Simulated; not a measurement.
# MoPb: a trial structure relaxed, part 2 of 4

Aim: relax MoPb from this start, CrB type (Cmcm, No. 63), and see where it ends.

DFT PBE, scalar-relativistic, plane waves, PAW.

## (4) Rough relaxation on the coarse mesh

input.yaml

```yaml
crystal:
  lattice:
    - [1.7848339593, -5.4028857466, 0.0]
    - [1.7848339593, 5.4028857466, 0.0]
    - [0.0, 0.0, 4.4229371712]
  atoms:
    - { symbol: Mo, position: [0.9370630071, 0.0629369929, 0.75] }
    - { symbol: Mo, position: [0.0629369929, 0.9370630071, 0.25] }
    - { symbol: Pb, position: [0.6581887257, 0.3418112743, 0.75] }
    - { symbol: Pb, position: [0.3418112743, 0.6581887257, 0.25] }
basis:
  ecutwfc: 420
kpoints:
  mp_grid: { grid: [6, 6, 4] }
hamiltonian:
  xc: pbe
scf:
  occupations: { method: gaussian, width: 0.1 }
  lower_state_search: "off"
output:
  forces: true
  stress: true
  eigenvalues: true
relax:
  adjacent_minimum: "off"
  f_tol: 0.04
  max_steps: 70
  cell: { stress_tol: 0.4 }
```

Run with:

```bash
dft run input.yaml --threads 1 --pin off --max-ram 2560MiB --backend cpu --events-out ev --progress --plain --runs-dir out
```

The log of the run:

```text
Warning: RAYON_NUM_THREADS=1 ignored (pool sized by the plan → 1); use --threads N
Engine: dft, aarch64-unknown-linux-gnu
Pseudopotentials: kind: paw
Pseudopotential: Mo, paw, valence charge 14, recommended cutoff 420 eV (normal), Mo.paw
Pseudopotential: Pb, paw, valence charge 14, recommended cutoff 420 eV (normal), Pb.paw
Functional definition: PBE
  parameter kappa = 0.804
  parameter beta = 0.06672455060314922
  exchange = pbe_x(kappa = kappa, mu = beta*pi^2/3)
  correlation = pbe_c(beta = beta)
Crystal: 4 atoms, lattice volume = 85.303 Å³
Basis set: ecut = 420 eV, 1649 PW (Γ), exchange–correlation on 80×80×60 points (8 copies of the dense FFT grid, shifted against one another)
Bands: 34, of which v1, the nominal top of the filled ones, is band 28 counted from 1 (27 counted from 0)
Symmetry: 8 space group operations
Space group: Cmcm (ITA 63), of the structure as read, at distance tolerance 4.4e-5 Å
k-points: 39 of 144
Non-local potential: Mo, projectors of the file, l = 0: 3, l = 1: 2, l = 2: 2, l = 3: 1
Non-local potential: Pb, projectors of the file, l = 0: 2, l = 1: 2, l = 2: 2, l = 3: 2
PAW form: soft (Blöchl's): semilocal exchange-correlation on the pseudo side does not see the compensation charge
PAW one-centre angular grid: Mo, 590 points (default); XC on 64 Gauss nodes
PAW one-centre angular grid: Pb, 590 points (default); XC on 64 Gauss nodes
Initial density: superposition of atomic densities (neutral atoms: chi_scale 0, normalization atom), corrected by the library's trained network
Initial wavefunctions: pseudopotential atomic-orbital guess
Functional: x = pbe(κ = 0.804, μ = 0.2195149727645171), c = pbe(β = 0.06672455060314922)
SCF iter   1: F=—  HF=-33722.442061 eV  |F-HF|=—  |Δ(HF+E_count)|=         —  Δρ=6.46e-3  dr2=2.73e-2  ethr=1.77e-3  ⟨swp⟩=6.4  Hψ=5404  notcnv=0
preconditioner: auto → Kerker (q_TF=auto, 2.543 Å⁻¹)  [metal: Δε(μ)=0.055 eV  Ē_g=11.847 eV  σ=0.100 eV  W_gap=0.30  n_scr=26 (ndim 8)  ℏωp=25.4 eV  f_vac=0.000  D(μ)=1.37/eV (n_scr^D=4)]
SCF iter   2: F=—  HF=-33722.440071 eV  |F-HF|=—  |Δ(HF+E_count)|=   1.99e-3  Δρ=3.71e-3  dr2=9.42e-3  ethr=4.88e-5  ⟨swp⟩=1.9  Hψ=1934  notcnv=0
SCF iter   3: F=—  HF=-33722.438869 eV  |F-HF|=—  |Δ(HF+E_count)|=   1.20e-3  Δρ=5.35e-4  dr2=3.66e-4  ethr=1.68e-5  ⟨swp⟩=2.0  Hψ=1580  notcnv=0
SCF iter   4: F=—  HF=-33722.438803 eV  |F-HF|=—  |Δ(HF+E_count)|=   6.53e-5  Δρ=1.23e-4  dr2=2.15e-5  ethr=6.53e-7  ⟨swp⟩=2.0  Hψ=1655  notcnv=0
SCF iter   5: F=—  HF=-33722.438773 eV  |F-HF|=—  |Δ(HF+E_count)|=   3.03e-5  Δρ=3.48e-5  dr2=1.08e-6  ethr=3.85e-8  ⟨swp⟩=2.1  Hψ=1813  notcnv=0
SCF iter   6: F=-33722.438773 eV  HF=-33722.438773 eV  |F-HF|=1.38e-9  |Δ(HF+E_count)|=   1.30e-7  Δρ=7.15e-6  dr2=4.49e-8  ethr=1.79e-10  ⟨swp⟩=9.6  Hψ=6812  notcnv=0
SCF 1 converged in 6 iterations: F = -33722.438773 eV  dr2 = 4.49e-8
relax step   1: F+E_penalty+E_count = -33722.43877317 eV  Δ(F+E_penalty+E_count) = +0.000e0 eV  max|allowed force component| = 1.121e-1 eV/Å  Δτ_max = 0.0000 Å  P = -0.140 GPa  Ω = 85.303 Å³  (6 SCF iters, dr2 threshold 1.00e-7 eV, accepted)
Crystal: 4 atoms, lattice volume = 84.924 Å³
Basis set: ecut = 420 eV, 1655 PW (Γ), exchange–correlation on 80×80×60 points (8 copies of the dense FFT grid, shifted against one another)
Initial density: handed on by an earlier stage of this run
Initial wavefunctions: those handed on with the density
iter 1 solved again at ethr=4.11e-6 eV; its pass at ethr=3.10e-3 eV (dr2=2.30e-3 eV) is discarded
SCF iter   1: F=—  HF=-33722.441016 eV  |F-HF|=—  |Δ(HF+E_count)|=         —  Δρ=2.12e-3  dr2=2.22e-3  ethr=4.11e-6  ⟨swp⟩=2.0  Hψ=8097  notcnv=0
preconditioner: auto → Resta (q_TF=auto, 2.545 Å⁻¹)  ε∞=5.6  [insulator: Δε(μ)=0.134 eV  Ē_g=11.830 eV  σ=0.100 eV  W_gap=0.54  n_scr=26 (ndim 8)  ℏωp=25.5 eV  f_vac=0.000  D(μ)=1.47/eV (n_scr^D=4)  ε∞_Penn≈5.6]
SCF iter   2: F=—  HF=-33722.440645 eV  |F-HF|=—  |Δ(HF+E_count)|=   3.71e-4  Δρ=1.17e-3  dr2=7.19e-4  ethr=3.97e-6  ⟨swp⟩=1.0  Hψ=1326  notcnv=0
SCF iter   3: F=—  HF=-33722.440517 eV  |F-HF|=—  |Δ(HF+E_count)|=   1.28e-4  Δρ=1.12e-4  dr2=7.50e-6  ethr=1.28e-6  ⟨swp⟩=2.0  Hψ=1617  notcnv=0
SCF iter   4: F=—  HF=-33722.440482 eV  |F-HF|=—  |Δ(HF+E_count)|=   3.47e-5  Δρ=2.76e-5  dr2=5.31e-7  ethr=1.34e-8  ⟨swp⟩=2.0  Hψ=2340  notcnv=0
iter 5 did not close the SCF: its close was put off for the readings that it lacked (scf_convergence_deferred on its scf_iter line)
SCF iter   5: F=-33722.440482 eV  HF=-33722.440482 eV  |F-HF|=9.60e-10  |Δ(HF+E_count)|=   1.08e-7  Δρ=6.75e-6  dr2=3.02e-8  ethr=9.48e-10  ⟨swp⟩=2.0  Hψ=1717  notcnv=0
SCF iter   6: F=-33722.440482 eV  HF=-33722.440482 eV  |F-HF|=3.93e-10  |Δ(HF+E_count)|=   5.76e-9  Δρ=1.36e-6  dr2=1.78e-9  ethr=5.40e-11  ⟨swp⟩=2.8  Hψ=5020  notcnv=0
SCF 2 converged in 6 iterations: F = -33722.440482 eV  dr2 = 1.78e-9
relax step   2: F+E_penalty+E_count = -33722.44048228 eV  Δ(F+E_penalty+E_count) = -1.709e-3 eV  max|allowed force component| = 1.533e-1 eV/Å  Δτ_max = 0.0305 Å  P = +0.282 GPa  Ω = 84.924 Å³  energy of the carried Pulay correction = +6.611e-5 eV  (6 SCF iters, dr2 threshold 4.00e-7 eV, accepted)
Crystal: 4 atoms, lattice volume = 85.058 Å³
Basis set: ecut = 420 eV, 1653 PW (Γ), exchange–correlation on 80×80×60 points (8 copies of the dense FFT grid, shifted against one another)
iter 1 solved again at ethr=1.07e-6 eV; its pass at ethr=3.10e-3 eV (dr2=6.00e-4 eV) is discarded
SCF iter   1: F=—  HF=-33722.442971 eV  |F-HF|=—  |Δ(HF+E_count)|=         —  Δρ=9.67e-4  dr2=6.15e-4  ethr=1.07e-6  ⟨swp⟩=2.7  Hψ=6902  notcnv=0
preconditioner: auto → Resta (q_TF=auto, 2.545 Å⁻¹)  ε∞=5.6  [insulator: Δε(μ)=0.138 eV  Ē_g=11.819 eV  σ=0.100 eV  W_gap=0.52  n_scr=26 (ndim 8)  ℏωp=25.5 eV  f_vac=0.000  D(μ)=1.34/eV (n_scr^D=4)  ε∞_Penn≈5.6]
SCF iter   2: F=—  HF=-33722.442879 eV  |F-HF|=—  |Δ(HF+E_count)|=   9.23e-5  Δρ=5.06e-4  dr2=1.43e-4  ethr=1.07e-6  ⟨swp⟩=2.1  Hψ=1881  notcnv=0
SCF iter   3: F=—  HF=-33722.442821 eV  |F-HF|=—  |Δ(HF+E_count)|=   5.78e-5  Δρ=8.04e-5  dr2=4.50e-6  ethr=2.55e-7  ⟨swp⟩=2.1  Hψ=1540  notcnv=0
iter 4 did not close the SCF: its close was put off for the readings that it lacked (scf_convergence_deferred on its scf_iter line)
SCF iter   4: F=-33722.442821 eV  HF=-33722.442821 eV  |F-HF|=3.60e-8  |Δ(HF+E_count)|=   1.16e-7  Δρ=1.23e-5  dr2=8.21e-8  ethr=8.03e-9  ⟨swp⟩=2.1  Hψ=1721  notcnv=0
iter 5 did not close the SCF: its close was put off for the readings that it lacked (scf_convergence_deferred on its scf_iter line)
SCF iter   5: F=-33722.442821 eV  HF=-33722.442821 eV  |F-HF|=3.70e-9  |Δ(HF+E_count)|=   5.36e-8  Δρ=2.78e-6  dr2=7.86e-9  ethr=1.47e-10  ⟨swp⟩=2.2  Hψ=2293  notcnv=0
SCF iter   6: F=-33722.442821 eV  HF=-33722.442821 eV  |F-HF|=2.18e-11  |Δ(HF+E_count)|=  2.18e-10  Δρ=4.72e-7  dr2=1.85e-10  ethr=1.40e-11  ⟨swp⟩=2.7  Hψ=4376  notcnv=0
SCF 3 converged in 6 iterations: F = -33722.442821 eV  dr2 = 1.85e-10
relax step   3: F+E_penalty+E_count = -33722.44282090 eV  Δ(F+E_penalty+E_count) = -2.339e-3 eV  max|allowed force component| = 6.841e-2 eV/Å  Δτ_max = 0.0147 Å  P = -0.153 GPa  Ω = 85.058 Å³  energy of the carried Pulay correction = +4.271e-5 eV  (6 SCF iters, dr2 threshold 4.00e-7 eV, accepted)
Crystal: 4 atoms, lattice volume = 84.976 Å³
Basis set: ecut = 420 eV, 1651 PW (Γ), exchange–correlation on 80×80×60 points (8 copies of the dense FFT grid, shifted against one another)
iter 1 solved again at ethr=3.13e-7 eV; its pass at ethr=3.10e-3 eV (dr2=1.75e-4 eV) is discarded
SCF iter   1: F=—  HF=-33722.443105 eV  |F-HF|=—  |Δ(HF+E_count)|=         —  Δρ=4.89e-4  dr2=1.82e-4  ethr=3.13e-7  ⟨swp⟩=2.0  Hψ=6050  notcnv=0
preconditioner: auto → Resta (q_TF=auto, 2.545 Å⁻¹)  ε∞=5.6  [insulator: Δε(μ)=0.134 eV  Ē_g=11.821 eV  σ=0.100 eV  W_gap=0.52  n_scr=26 (ndim 8)  ℏωp=25.5 eV  f_vac=0.000  D(μ)=1.37/eV (n_scr^D=4)  ε∞_Penn≈5.6]
SCF iter   2: F=—  HF=-33722.443047 eV  |F-HF|=—  |Δ(HF+E_count)|=   5.74e-5  Δρ=2.58e-4  dr2=4.05e-5  ethr=3.13e-7  ⟨swp⟩=1.6  Hψ=1371  notcnv=0
SCF iter   3: F=—  HF=-33722.443042 eV  |F-HF|=—  |Δ(HF+E_count)|=   5.57e-6  Δρ=3.83e-5  dr2=7.41e-7  ethr=7.24e-8  ⟨swp⟩=2.1  Hψ=1724  notcnv=0
iter 4 did not close the SCF: its close was put off for the readings that it lacked (scf_convergence_deferred on its scf_iter line)
SCF iter   4: F=-33722.443042 eV  HF=-33722.443042 eV  |F-HF|=1.07e-9  |Δ(HF+E_count)|=   1.02e-7  Δρ=5.78e-6  dr2=2.01e-8  ethr=1.32e-9  ⟨swp⟩=2.8  Hψ=2487  notcnv=0
iter 5 did not close the SCF: its close was put off for the readings that it lacked (scf_convergence_deferred on its scf_iter line)
SCF iter   5: F=-33722.443042 eV  HF=-33722.443042 eV  |F-HF|=3.57e-10  |Δ(HF+E_count)|=   3.86e-9  Δρ=1.24e-6  dr2=1.64e-9  ethr=3.59e-11  ⟨swp⟩=2.1  Hψ=2047  notcnv=0
SCF iter   6: F=-33722.443042 eV  HF=-33722.443042 eV  |F-HF|=1.46e-11  |Δ(HF+E_count)|=  1.60e-10  Δρ=3.12e-7  dr2=7.89e-11  ethr=2.93e-12  ⟨swp⟩=1.6  Hψ=3877  notcnv=0
SCF 4 converged in 6 iterations: F = -33722.443042 eV  dr2 = 7.89e-11
relax step   4: F+E_penalty+E_count = -33722.44304185 eV  Δ(F+E_penalty+E_count) = -2.209e-4 eV  max|allowed force component| = 1.413e-2 eV/Å  Δτ_max = 0.0041 Å  P = +0.051 GPa  Ω = 84.976 Å³  energy of the carried Pulay correction = +5.705e-5 eV  (6 SCF iters, dr2 threshold 2.93e-7 eV, accepted)
Initial wavefunctions: pseudopotential atomic-orbital guess (no wavefunctions were taken with the density)
iter 1 solved again at ethr=1.88e-8 eV; its pass at ethr=3.10e-3 eV (dr2=1.05e-5 eV) is discarded
SCF iter   1: F=—  HF=-33722.443008 eV  |F-HF|=—  |Δ(HF+E_count)|=         —  Δρ=3.95e-5  dr2=4.82e-8  ethr=1.88e-8  ⟨swp⟩=4.0  Hψ=9793  notcnv=0
preconditioner: auto → Resta (q_TF=auto, 2.545 Å⁻¹)  ε∞=5.6  [insulator: Δε(μ)=0.133 eV  Ē_g=11.825 eV  σ=0.100 eV  W_gap=0.52  n_scr=26 (ndim 8)  ℏωp=25.5 eV  f_vac=0.000  D(μ)=1.37/eV (n_scr^D=4)  ε∞_Penn≈5.6]
SCF iter   2: F=—  HF=-33722.442978 eV  |F-HF|=—  |Δ(HF+E_count)|=   2.96e-5  Δρ=2.00e-5  dr2=1.18e-8  ethr=8.60e-11  ⟨swp⟩=2.2  Hψ=2352  notcnv=0
iter 3 did not close the SCF: its close was put off for the readings that it lacked (scf_convergence_deferred on its scf_iter line)
SCF iter   3: F=-33722.442980 eV  HF=-33722.442980 eV  |F-HF|=1.86e-9  |Δ(HF+E_count)|=   1.30e-6  Δρ=8.91e-7  dr2=6.75e-11  ethr=2.11e-11  ⟨swp⟩=2.1  Hψ=2421  notcnv=0
iter 4 did not close the SCF: its close was put off for the readings that it lacked (scf_convergence_deferred on its scf_iter line)
SCF iter   4: F=-33722.442980 eV  HF=-33722.442980 eV  |F-HF|=7.28e-12  |Δ(HF+E_count)|=   1.86e-9  Δρ=9.81e-8  dr2=2.17e-12  ethr=1.00e-12  ⟨swp⟩=1.0  Hψ=1326  notcnv=0
iter 5 did not close the SCF: its close was put off for the readings that it lacked (scf_convergence_deferred on its scf_iter line)
SCF iter   5: F=-33722.442980 eV  HF=-33722.442980 eV  |F-HF|=2.18e-11  |Δ(HF+E_count)|=  7.28e-12  Δρ=1.72e-8  dr2=1.36e-13  ethr=1.00e-12  ⟨swp⟩=1.0  Hψ=1326  notcnv=0
iter 6 did not close the SCF: its close was put off for the readings that it lacked (scf_convergence_deferred on its scf_iter line)
SCF iter   6: F=-33722.442980 eV  HF=-33722.442980 eV  |F-HF|=0.00e0  |Δ(HF+E_count)|=  1.46e-11  Δρ=3.41e-9  dr2=1.21e-14  ethr=1.00e-12  ⟨swp⟩=1.0  Hψ=1326  notcnv=0
SCF iter   7: F=-33722.442980 eV  HF=-33722.442980 eV  |F-HF|=1.46e-11  |Δ(HF+E_count)|=  7.28e-12  Δρ=9.50e-10  dr2=9.12e-16  ethr=1.00e-12  ⟨swp⟩=2.6  Hψ=3496  notcnv=0
SCF 5 converged in 7 iterations: F = -33722.442980 eV  dr2 = 9.12e-16
relax step   5: F+E_penalty+E_count = -33722.44297964 eV  Δ(F+E_penalty+E_count) = +6.221e-5 eV  max|allowed force component| = 1.413e-2 eV/Å  Δτ_max = 0.0000 Å  P = +0.051 GPa  Ω = 84.976 Å³  stress off target by 6.14e-2 GPa  SCF on the basis re-selected at this cell (its energy is not comparable with the rows above)  (7 SCF iters)
basis re-selected at this cell: Δ(F+E_penalty+E_count) = +6.221e-5 eV, ΔP = -0.000 GPa vs the last step (what re-selecting the basis moved, of the pressure what is left beyond the Pulay correction that the steps carried, after the strain that the cell walked since its last selection, with what the two solves' SCF thresholds leave and, on support functions, any second-order correction that the steps lacked; it is no measure of the basis error at this ecutwfc). This SCF's stress stands 6.14e-2 GPa from its target on what of the cell is left free (relax.cell.stress_tol is 4.00e-1 GPa) and its largest allowed force component is 1.41e-2 eV/Å (relax.f_tol is 4.00e-2 eV/Å): within both
SCF converged after 7 iterations
Free energy (F): -33722.442980 eV
Harris-Foulkes:  -33722.442980 eV  (|F-HF|=1.46e-11)
Internal energy: -33722.436150 eV  (E = F + TS)
E sigma→0 (E₀):  -33722.439565 eV
Entropy (-TS):   -0.006830 eV (-1.708 meV/atom)
Fermi energy:    15.403195 eV
--- Per-component energies (eV) ---
  E_band       = -191.581399
  E_kinetic    = 1466.475953
  E_local      = -3773.939078  (includes V_loc(G=0)·N_el)
  E_nonlocal   = 990.286131
  E_hartree    = 1409.682999
  E_xc         = -805.533664
  E_vxc        = -719.877586  (∫ρ·V_xc dr)
  E_paw        = -27223.968381  (= ΣΔE_a)
  E_vpaw       = -973.893020  (= ΣTr[D̂ρ^β])
  E_aug_tail   = 0.000203  (compensation charges beyond the density's cutoff)
  E_ewald      = -5785.440313
  E_smearing   = -0.006830  (= −TS)
  E_closure    = 0.000000  (closes the sum)
  Σ components = -33722.442980   (vs F -33722.442980, Δ=0.00e0)
--- Forces (eV/Å), atoms counted from 1 ---
  atom   1  Mo     0.00000000     0.01412842     0.00000000
  atom   2  Mo     0.00000000    -0.01412842     0.00000000
  atom   3  Pb     0.00000000     0.00467923     0.00000000
  atom   4  Pb     0.00000000    -0.00467923     0.00000000
  max |Σ_I F_I| component: 8.67e-19 eV/Å
--- Stress (GPa, compression-positive) ---
        0.046251       0.000000       0.000000
        0.000000       0.044620       0.000000
        0.000000       0.000000       0.061379
  P = ⅓ Tr σ = 0.0507 GPa (0.507 kbar)
--- Band table (eV; the first three rows and the last of 39) ---
  k-point 0: bands = ["-45.2943", "-45.1120", "-19.7604", "-19.4302", "-19.4208", "-19.2584", "-19.1797", "-18.8171", "-1.2174", "-1.1477", "-1.1348", "-1.1331", "-1.1171", "-1.0540", "-0.9900", "-0.9826", "-0.9543", "-0.8950", "4.2940", "7.5148", "11.5801", "13.2964", "13.5644", "14.3717", "14.4141", "14.6545", "14.6643", "15.1712", "15.2046", "15.5261", "16.9237", "17.1961", "17.9923", "20.4741"]
  k-point 1: bands = ["-45.2679", "-45.1389", "-19.7360", "-19.5001", "-19.3974", "-19.2826", "-19.1023", "-18.8487", "-1.2053", "-1.1435", "-1.1394", "-1.1108", "-1.0843", "-1.0806", "-1.0037", "-0.9605", "-0.9545", "-0.9313", "4.7793", "7.1721", "12.0083", "12.4577", "13.4939", "13.7701", "13.9391", "14.2641", "14.5978", "14.7332", "15.6854", "15.8645", "16.9122", "17.6632", "18.1845", "19.4119"]
  k-point 2: bands = ["-45.2037", "-45.2037", "-19.6394", "-19.6394", "-19.3404", "-19.3404", "-18.9541", "-18.9541", "-1.1774", "-1.1774", "-1.1038", "-1.1038", "-1.0689", "-1.0689", "-1.0022", "-1.0022", "-0.9487", "-0.9487", "6.0131", "6.0131", "12.2124", "12.2124", "13.5260", "13.5260", "13.9206", "13.9206", "13.9843", "13.9843", "16.6416", "16.6416", "16.7447", "16.7447", "18.6364", "18.6364"]
  k-point 38: bands = ["-45.2036", "-45.2036", "-19.6419", "-19.6419", "-19.3402", "-19.3402", "-18.9537", "-18.9537", "-1.1676", "-1.1676", "-1.1143", "-1.1143", "-1.0436", "-1.0436", "-1.0261", "-1.0261", "-0.9467", "-0.9467", "6.4506", "6.4506", "10.5112", "10.5112", "13.4761", "13.4761", "14.2038", "14.2038", "14.2360", "14.2360", "16.5849", "16.5849", "17.6354", "17.6354", "20.7759", "20.7759"]
--- Relaxed structure (4 steps of the walk, 4 accepted, 1 SCFs on fresh bases) ---
  F+E_penalty+E_count = -33722.44297964 eV   max|allowed force component| = 1.413e-2 eV/Å   (the final SCF, on the basis selected at the relaxed cell)
  cell:  # Å, volume = 84.9761 Å³
    - [1.773817504565553, -5.385124734993633, 0.0]
    - [1.773817504565553, 5.385124734993633, 0.0]
    - [0.0, 0.0, 4.447971269516547]
  atoms:
    - { symbol: Mo, position: [0.9365113431457057, 0.06348865685429428, 0.7499999999999999] }
    - { symbol: Mo, position: [0.06348865685429428, 0.9365113431457057, 0.25] }
    - { symbol: Pb, position: [0.6569508587605449, 0.34304914123945507, 0.7499999999999999] }
    - { symbol: Pb, position: [0.34304914123945507, 0.6569508587605449, 0.25] }
```

Run time: 38 s. Hardware: 1 thread of Arm Neoverse V1, shared host; peak memory 0.41 GiB.

The steps of the relaxation:

```
step  energy from step 1 (eV/cell)  largest force component (eV/Å)  pressure (GPa)  volume (Å³)
   1                        0.0000                          0.1121           -0.14        85.30
   2                       -0.0017                          0.1533            0.28        84.92
   3                       -0.0040                          0.0684           -0.15        85.06
   4                       -0.0043                          0.0141            0.05        84.98
   5                       -0.0042                          0.0141            0.05        84.98
```

Step 1 is the start. Step 5 repeats the geometry before it on a plane-wave basis chosen anew for that cell, so its energy need not be comparable with the rows above.

Lengths and angles in the start's conventional setting:

|  | before | after | change |
| --- | --- | --- | --- |
| a (Å) | 3.570 | 3.548 | -0.6 % |
| b (Å) | 10.806 | 10.770 | -0.3 % |
| c (Å) | 4.423 | 4.448 | +0.6 % |
| volume (Å³/atom) | 21.33 | 21.24 | -0.4 % |
| shortest distance (Å) | 2.596 | 2.611 | +0.6 % |
| space group (0.01 Å) | Cmcm | Cmcm | same |

The run keeps the 8 symmetry operations of the start, so it could not have lowered the symmetry.

(Continued in part 3 of 4.)
